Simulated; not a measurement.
# Filling a jellium sphere with rs = 2.33 bohr, 14 to 19 electrons, part 2 of 2

a radial solver, non-relativistic spin-polarised Kohn-Sham, PBE, spherically averaged shells. The steps go on from the part before.

## Step 5: Electron number 17

Trying: add 1d down. Settings of this run:

```ini
kind = jellium
xc = PBE
rs = 2.33  # bohr
electrons = 17
background = 17  # e
configuration = 1s2 1p6 1d(up 5, down 4)
```

Main fields of the result record, rounded:

```text
status: converged
energy_total [hartree]: -0.558355579
energy_kinetic [hartree]: 2.814158
energy_external [hartree]: -55.65816
energy_hartree [hartree]: 26.86278
energy_xc [hartree]: -3.520137
energy_background [hartree]: 28.943
orbitals [level, occupation, hartree, mean radius in bohr]:
  - ["1s up", 1, -0.365036, 3.60975]
  - ["1p up", 3, -0.266115, 4.54678]
  - ["1d up", 5, -0.155919, 5.32416]
  - ["1s down", 1, -0.362227, 3.56235]
  - ["1p down", 3, -0.260819, 4.52685]
  - ["1d down", 4, -0.149755, 5.32759]
r2_mean [bohr^2]: 25.88696
mag [bohr magneton]: 1
err: 4.5e-10
spill_out [electrons]: 3.617122
```

Trying: add 2s up. Changed: configuration = 1s2 1p6 1d(up 5, down 3) 2s(up 1, down 0).

Result:

```text
status: converged
energy_total [hartree]: -0.550072195
energy_kinetic [hartree]: 2.801808
energy_external [hartree]: -55.58244
energy_hartree [hartree]: 26.79595
energy_xc [hartree]: -3.508391
energy_background [hartree]: 28.943
orbitals [level, occupation, hartree, mean radius in bohr]:
  - ["1s up", 1, -0.370741, 3.64138]
  - ["1p up", 3, -0.273583, 4.5849]
  - ["1d up", 5, -0.165112, 5.33711]
  - ["2s up", 1, -0.144842, 4.93316]
  - ["1s down", 1, -0.351653, 3.75369]
  - ["1p down", 3, -0.259704, 4.55306]
  - ["1d down", 3, -0.149703, 5.30641]
r2_mean [bohr^2]: 26.08332
mag [bohr magneton]: 3
err: 1.7e-09
spill_out [electrons]: 3.754939
```

Trying: add 2s down. Changed: configuration = 1s2 1p6 1d(up 5, down 3) 2s(up 0, down 1).

Result:

```text
status: converged
energy_total [hartree]: -0.544060122
energy_kinetic [hartree]: 2.803607
energy_external [hartree]: -55.57911
energy_hartree [hartree]: 26.7923
energy_xc [hartree]: -3.503853
energy_background [hartree]: 28.943
orbitals [level, occupation, hartree, mean radius in bohr]:
  - ["1s up", 1, -0.359372, 3.83011]
  - ["1p up", 3, -0.271036, 4.5867]
  - ["1d up", 5, -0.16251, 5.30057]
  - ["1s down", 1, -0.364312, 3.55955]
  - ["1p down", 3, -0.262935, 4.55451]
  - ["1d down", 3, -0.153199, 5.35277]
  - ["2s down", 1, -0.139139, 4.98921]
r2_mean [bohr^2]: 26.09246
mag [bohr magneton]: 1
err: 1.3e-09
spill_out [electrons]: 3.750442
```

Trying: move 1d down to 2s up: the same state as a run above.

Trying: move 1d down to 2s down: the same state as a run above.

Trying: move 1d up to 2s up. Changed: configuration = 1s2 1p6 1d(up 4, down 4) 2s(up 1, down 0).

Result:

```text
status: converged
energy_total [hartree]: -0.54090112
energy_kinetic [hartree]: 2.801262
energy_external [hartree]: -55.57573
energy_hartree [hartree]: 26.78958
energy_xc [hartree]: -3.499008
energy_background [hartree]: 28.943
orbitals [level, occupation, hartree, mean radius in bohr]:
  - ["1s up", 1, -0.36792, 3.60112]
  - ["1p up", 3, -0.268716, 4.5704]
  - ["1d up", 4, -0.15964, 5.34444]
  - ["2s up", 1, -0.142488, 4.95836]
  - ["1s down", 1, -0.355893, 3.79378]
  - ["1p down", 3, -0.265859, 4.57121]
  - ["1d down", 4, -0.156655, 5.30348]
r2_mean [bohr^2]: 26.09877
mag [bohr magneton]: 1
err: 1.8e-10
spill_out [electrons]: 3.756516
```

The cation, at the same background. Changed: electrons = 16, configuration = 1s2 1p6 1d(up 5, down 3).

Result:

```text
status: converged
energy_total [hartree]: -0.340963119
energy_kinetic [hartree]: 2.744449
energy_external [hartree]: -53.13987
energy_hartree [hartree]: 24.46181
energy_xc [hartree]: -3.350353
energy_background [hartree]: 28.943
orbitals [level, occupation, hartree, mean radius in bohr]:
  - ["1s up", 1, -0.51217, 3.61094]
  - ["1p up", 3, -0.413125, 4.48551]
  - ["1d up", 5, -0.299651, 5.17902]
  - ["1s down", 1, -0.506035, 3.51257]
  - ["1p down", 3, -0.401664, 4.44276]
  - ["1d down", 3, -0.286168, 5.17793]
r2_mean [bohr^2]: 24.37007
mag [bohr magneton]: 2
err: 4.1e-10
spill_out [electrons]: 2.911431
```

The anion, at the same background. Changed: electrons = 18, configuration = 1s2 1p6 1d10.

Result:

```text
status: converged
energy_total [hartree]: -0.643205267
energy_kinetic [hartree]: 2.858607
energy_external [hartree]: -58.00554
energy_hartree [hartree]: 29.23642
energy_xc [hartree]: -3.67569
energy_background [hartree]: 28.943
orbitals [level, occupation, hartree, mean radius in bohr]:
  - ["1s up", 1, -0.227957, 3.60044]
  - ["1p up", 3, -0.128765, 4.60228]
  - ["1d up", 5, -0.0216378, 5.50642]
  - ["1s down", 1, -0.227957, 3.60044]
  - ["1p down", 3, -0.128765, 4.60228]
  - ["1d down", 5, -0.0216378, 5.50642]
r2_mean [bohr^2]: 27.73974
mag [bohr magneton]: 0
err: 4.1e-10
spill_out [electrons]: 4.42971
```

| candidate | configuration | above the lowest (eV) |
| --- | --- | --- |
| add 1d down | 1s2 1p6 1d(up 5, down 4) | lowest |
| add 2s up | 1s2 1p6 1d(up 5, down 3) 2s(up 1, down 0) | 0.225 |
| add 2s down | 1s2 1p6 1d(up 5, down 3) 2s(up 0, down 1) | 0.389 |
| move 1d down to 2s up | 1s2 1p6 1d(up 5, down 3) 2s(up 1, down 0) | 0.225 |
| move 1d down to 2s down | 1s2 1p6 1d(up 5, down 3) 2s(up 0, down 1) | 0.389 |
| move 1d up to 2s up | 1s2 1p6 1d(up 4, down 4) 2s(up 1, down 0) | 0.475 |

Lowest: 1s2 1p6 1d(up 5, down 4).

## Step 6: Electron number 18

Trying: add 1d down. Settings of this run:

```ini
kind = jellium
xc = PBE
rs = 2.33  # bohr
electrons = 18
background = 18  # e
configuration = 1s2 1p6 1d10
```

Main fields of the result record, rounded:

```text
status: converged
energy_total [hartree]: -0.632420631
energy_kinetic [hartree]: 2.962565
energy_external [hartree]: -61.35462
energy_hartree [hartree]: 29.66872
energy_xc [hartree]: -3.74491
energy_background [hartree]: 31.83583
orbitals [level, occupation, hartree, mean radius in bohr]:
  - ["1s up", 1, -0.364713, 3.62381]
  - ["1p up", 3, -0.266676, 4.59002]
  - ["1d up", 5, -0.15854, 5.37043]
  - ["1s down", 1, -0.364713, 3.62381]
  - ["1p down", 3, -0.266676, 4.59002]
  - ["1d down", 5, -0.15854, 5.37043]
r2_mean [bohr^2]: 26.61554
mag [bohr magneton]: 0
err: 5.5e-10
spill_out [electrons]: 3.716364
```

Trying: add 2s up. Changed: configuration = 1s2 1p6 1d(up 5, down 4) 2s(up 1, down 0).

Result:

```text
status: converged
energy_total [hartree]: -0.619890573
energy_kinetic [hartree]: 2.952986
energy_external [hartree]: -61.28121
energy_hartree [hartree]: 29.60167
energy_xc [hartree]: -3.729167
energy_background [hartree]: 31.83583
orbitals [level, occupation, hartree, mean radius in bohr]:
  - ["1s up", 1, -0.369882, 3.659]
  - ["1p up", 3, -0.273766, 4.63034]
  - ["1d up", 5, -0.167407, 5.38545]
  - ["2s up", 1, -0.14929, 4.92911]
  - ["1s down", 1, -0.354336, 3.82431]
  - ["1p down", 3, -0.26574, 4.61921]
  - ["1d down", 4, -0.158774, 5.35199]
r2_mean [bohr^2]: 26.78903
mag [bohr magneton]: 2
err: 2e-10
spill_out [electrons]: 3.846593
```

Trying: add 2s down. Changed: configuration = 1s2 1p6 1d(up 5, down 4) 2s(up 0, down 1).

Result:

```text
status: converged
energy_total [hartree]: -0.617098509
energy_kinetic [hartree]: 2.953864
energy_external [hartree]: -61.27963
energy_hartree [hartree]: 29.59997
energy_xc [hartree]: -3.727129
energy_background [hartree]: 31.83583
orbitals [level, occupation, hartree, mean radius in bohr]:
  - ["1s up", 1, -0.358053, 3.86087]
  - ["1p up", 3, -0.271118, 4.63441]
  - ["1d up", 5, -0.164796, 5.34896]
  - ["1s down", 1, -0.366771, 3.61938]
  - ["1p down", 3, -0.268687, 4.61642]
  - ["1d down", 4, -0.161765, 5.39278]
  - ["2s down", 1, -0.146608, 4.95529]
r2_mean [bohr^2]: 26.79288
mag [bohr magneton]: 0
err: 9e-10
spill_out [electrons]: 3.844636
```

Trying: move 1d up to 2s up. Changed: configuration = 1s2 1p6 1d(up 4, down 5) 2s(up 1, down 0).

Result:

```text
status: converged
energy_total [hartree]: -0.617098509
energy_kinetic [hartree]: 2.953864
energy_external [hartree]: -61.27963
energy_hartree [hartree]: 29.59997
energy_xc [hartree]: -3.727129
energy_background [hartree]: 31.83583
orbitals [level, occupation, hartree, mean radius in bohr]:
  - ["1s up", 1, -0.366771, 3.61938]
  - ["1p up", 3, -0.268687, 4.61642]
  - ["1d up", 4, -0.161765, 5.39278]
  - ["2s up", 1, -0.146608, 4.95529]
  - ["1s down", 1, -0.358053, 3.86087]
  - ["1p down", 3, -0.271118, 4.63441]
  - ["1d down", 5, -0.164796, 5.34896]
r2_mean [bohr^2]: 26.79288
mag [bohr magneton]: 0
err: 7e-10
spill_out [electrons]: 3.844636
```

Trying: move 1d down to 2s up: the same state as a run above.

Trying: move 1d down to 2s down: the same state as a run above.

The cation, at the same background. Changed: electrons = 17, configuration = 1s2 1p6 1d(up 4, down 5).

Result:

```text
status: converged
energy_total [hartree]: -0.406547243
energy_kinetic [hartree]: 2.8964
energy_external [hartree]: -58.72258
energy_hartree [hartree]: 27.15332
energy_xc [hartree]: -3.569514
energy_background [hartree]: 31.83583
orbitals [level, occupation, hartree, mean radius in bohr]:
  - ["1s up", 1, -0.506978, 3.57836]
  - ["1p up", 3, -0.406376, 4.51161]
  - ["1d up", 4, -0.294294, 5.23223]
  - ["1s down", 1, -0.509915, 3.62604]
  - ["1p down", 3, -0.411796, 4.53129]
  - ["1d down", 5, -0.300611, 5.23239]
r2_mean [bohr^2]: 25.16491
mag [bohr magneton]: -1
err: 6.2e-10
spill_out [electrons]: 3.019197
```

The anion, at the same background. Changed: electrons = 19, configuration = 1s2 1p6 1d10 2s(up 1, down 0).

Result:

```text
status: converged
energy_total [hartree]: -0.714314271
energy_kinetic [hartree]: 2.992903
energy_external [hartree]: -63.73573
energy_hartree [hartree]: 32.07851
energy_xc [hartree]: -3.885837
energy_background [hartree]: 31.83583
orbitals [level, occupation, hartree, mean radius in bohr]:
  - ["1s up", 1, -0.23436, 3.64696]
  - ["1p up", 3, -0.13786, 4.68331]
  - ["1d up", 5, -0.0342242, 5.54908]
  - ["2s up", 1, -0.0226812, 5.29228]
  - ["1s down", 1, -0.222835, 3.84855]
  - ["1p down", 3, -0.135381, 4.68511]
  - ["1d down", 5, -0.0316331, 5.5045]
r2_mean [bohr^2]: 28.57334
mag [bohr magneton]: 1
err: 8.2e-10
spill_out [electrons]: 4.645537
```

| candidate | configuration | above the lowest (eV) |
| --- | --- | --- |
| add 1d down | 1s2 1p6 1d10 | lowest |
| add 2s up | 1s2 1p6 1d(up 5, down 4) 2s(up 1, down 0) | 0.341 |
| add 2s down | 1s2 1p6 1d(up 5, down 4) 2s(up 0, down 1) | 0.417 |
| move 1d up to 2s up | 1s2 1p6 1d(up 4, down 5) 2s(up 1, down 0) | 0.417 |
| move 1d down to 2s up | 1s2 1p6 1d(up 5, down 4) 2s(up 1, down 0) | 0.341 |
| move 1d down to 2s down | 1s2 1p6 1d(up 5, down 4) 2s(up 0, down 1) | 0.417 |

Lowest: 1s2 1p6 1d10.

From the same record, its empty bound levels (hartree) and its density (bohr, e/bohr³):

```text
empty: [["2s up", -0.14085], ["1f up", -0.046327], ["2p up", -0.040782], ["2s down", -0.14085], ["1f down", -0.046327], ["2p down", -0.040782]]
r: [0.2064, 0.7249, 1.243, 1.762, 2.281, 2.799, 3.318, 3.836, 4.355, 4.873, 5.392, 5.91, 6.429, 6.947, 7.466, 7.985, 8.503, 9.022, 9.54, 10.06]
n: [0.01008, 0.01071, 0.01206, 0.01407, 0.01649, 0.01883, 0.02045, 0.02073, 0.0193, 0.01626, 0.01224, 0.008194, 0.004933, 0.002764, 0.001479, 0.0007727, 0.000399, 0.0002048, 0.000105, 5.349e-05]
```

## Step 7: 19 electrons

Trying: add 2s up. Settings of this run:

```ini
kind = jellium
xc = PBE
rs = 2.33  # bohr
electrons = 19
background = 19  # e
configuration = 1s2 1p6 1d10 2s(up 1, down 0)
```

Main fields of the result record, rounded:

```text
status: converged
energy_total [hartree]: -0.699941026
energy_kinetic [hartree]: 3.098722
energy_external [hartree]: -67.20586
energy_hartree [hartree]: 32.52395
energy_xc [hartree]: -3.954607
energy_background [hartree]: 34.83785
orbitals [level, occupation, hartree, mean radius in bohr]:
  - ["1s up", 1, -0.368684, 3.67542]
  - ["1p up", 3, -0.273548, 4.67604]
  - ["1d up", 5, -0.169256, 5.43531]
  - ["2s up", 1, -0.153327, 4.93244]
  - ["1s down", 1, -0.356453, 3.88992]
  - ["1p down", 3, -0.270816, 4.68214]
  - ["1d down", 5, -0.166638, 5.39891]
r2_mean [bohr^2]: 27.48325
mag [bohr magneton]: 1
err: 1.4e-09
spill_out [electrons]: 3.932599
```

Trying: add 1f up. Changed: configuration = 1s2 1p6 1d10 1f(up 1, down 0).

Result:

```text
status: converged
energy_total [hartree]: -0.605067755
energy_kinetic [hartree]: 3.183237
energy_external [hartree]: -67.12312
energy_hartree [hartree]: 32.44944
energy_xc [hartree]: -3.95247
energy_background [hartree]: 34.83785
orbitals [level, occupation, hartree, mean radius in bohr]:
  - ["1s up", 1, -0.37419, 3.66653]
  - ["1p up", 3, -0.278443, 4.64197]
  - ["1d up", 5, -0.172635, 5.4051]
  - ["1f up", 1, -0.0614707, 6.31391]
  - ["1s down", 1, -0.373835, 3.61378]
  - ["1p down", 3, -0.275336, 4.59488]
  - ["1d down", 5, -0.167418, 5.37123]
r2_mean [bohr^2]: 27.66061
mag [bohr magneton]: 1
err: 1.1e-09
spill_out [electrons]: 3.915419
```

The cation, at the same background. Changed: electrons = 18, configuration = 1s2 1p6 1d10.

Result:

```text
status: converged
energy_total [hartree]: -0.482831504
energy_kinetic [hartree]: 3.043045
energy_external [hartree]: -64.5338
energy_hartree [hartree]: 29.96383
energy_xc [hartree]: -3.793751
energy_background [hartree]: 34.83785
orbitals [level, occupation, hartree, mean radius in bohr]:
  - ["1s up", 1, -0.507344, 3.63992]
  - ["1p up", 3, -0.410091, 4.57704]
  - ["1d up", 5, -0.301129, 5.28643]
  - ["1s down", 1, -0.507344, 3.63992]
  - ["1p down", 3, -0.410091, 4.57704]
  - ["1d down", 5, -0.301129, 5.28643]
r2_mean [bohr^2]: 25.93592
mag [bohr magneton]: 0
err: 1.8e-09
spill_out [electrons]: 3.120254
```

The anion, at the same background. Changed: electrons = 20, configuration = 1s2 1p6 1d10 2s2.

Result:

```text
status: converged
energy_total [hartree]: -0.773889155
energy_kinetic [hartree]: 3.11013
energy_external [hartree]: -69.63605
energy_hartree [hartree]: 34.99166
energy_xc [hartree]: -4.077477
energy_background [hartree]: 34.83785
orbitals [level, occupation, hartree, mean radius in bohr]:
  - ["1s up", 1, -0.232261, 3.87585]
  - ["1p up", 3, -0.146152, 4.76475]
  - ["1d up", 5, -0.045719, 5.55277]
  - ["2s up", 1, -0.0186919, 5.41232]
  - ["1s down", 1, -0.232261, 3.87585]
  - ["1p down", 3, -0.146152, 4.76475]
  - ["1d down", 5, -0.045719, 5.55277]
  - ["2s down", 1, -0.0186919, 5.41232]
r2_mean [bohr^2]: 29.5247
mag [bohr magneton]: 0
err: 1.1e-09
spill_out [electrons]: 4.896954
```

| candidate | configuration | above the lowest (eV) |
| --- | --- | --- |
| add 2s up | 1s2 1p6 1d10 2s(up 1, down 0) | lowest |
| add 1f up | 1s2 1p6 1d10 1f(up 1, down 0) | 2.58 |

Lowest: 1s2 1p6 1d10 2s(up 1, down 0).

## Step 8: Trends over these counts

| N | configuration | unpaired | E/N (eV) | ionisation (eV) | affinity (eV) | second difference (eV) | spill-out (e) |
| --- | --- | --- | --- | --- | --- | --- | --- |
| 14 | 1s2 1p6 1d(up 5, down 0) 2s(up 1, down 0) | 6 | -0.814 | 5.22 | - | 0.085 | 3.43 |
| 15 | 1s2 1p6 1d(up 5, down 1) 2s(up 1, down 0) | 5 | -0.811 | 5.25 | - | -0.517 | 3.55 |
| 16 | 1s2 1p6 1d(up 5, down 3) | 2 | -0.842 | 5.64 | 2.03 | -0.425 | 3.51 |
| 17 | 1s2 1p6 1d(up 5, down 4) | 1 | -0.894 | 5.92 | 2.31 | -0.292 | 3.62 |
| 18 | 1s2 1p6 1d10 | 0 | -0.956 | 6.15 | 2.23 | 0.178 | 3.72 |
| 19 | 1s2 1p6 1d10 2s(up 1, down 0) | 1 | -1.002 | 5.91 | 2.01 | - | 3.93 |

The second difference is E(N+1) + E(N-1) - 2E(N) of neutral clusters.

Density of N = 19:

r (bohr), 1000 × density and a bar:
```
     0.21      18.71 ############################
     1.00      17.71 ###########################
     1.79      16.92 ##########################
     2.58      17.82 ###########################
     3.37      19.62 ##############################
     4.16      19.70 ##############################
     4.95      16.24 #########################
     5.74      10.34 ################
     6.53       5.05 ########
     7.32       2.08 ###
     8.11       0.78 #
     8.90       0.29 
     9.69       0.10 
    10.48       0.04
```

## Step 9: Outcome

The summary covers parts 1 to 2.

```
                 quantity                                 value
       closed shells at N                                    18
largest second difference  0.178 eV at N = 18 (of N = 14 to 18)
  most unpaired electrons                           6 at N = 14
      ionisation energies                       5.22 to 6.15 eV
  configuration at N = 19         1s2 1p6 1d10 2s(up 1, down 0)
```

What this shows: Shells close at N = 18, and the second difference peaks there. The largest moment in range is 6, first at N = 14: exchange favours parallel spins in open shells. The anion gave no bound, converged state at N = 14 and 15; semilocal functionals bind extra electrons too weakly, through self-interaction. The ions keep the filling of the neutral cluster, less or plus one electron, without a search of their own. Only a few candidates are tried at each count, so a lower state may have been missed.
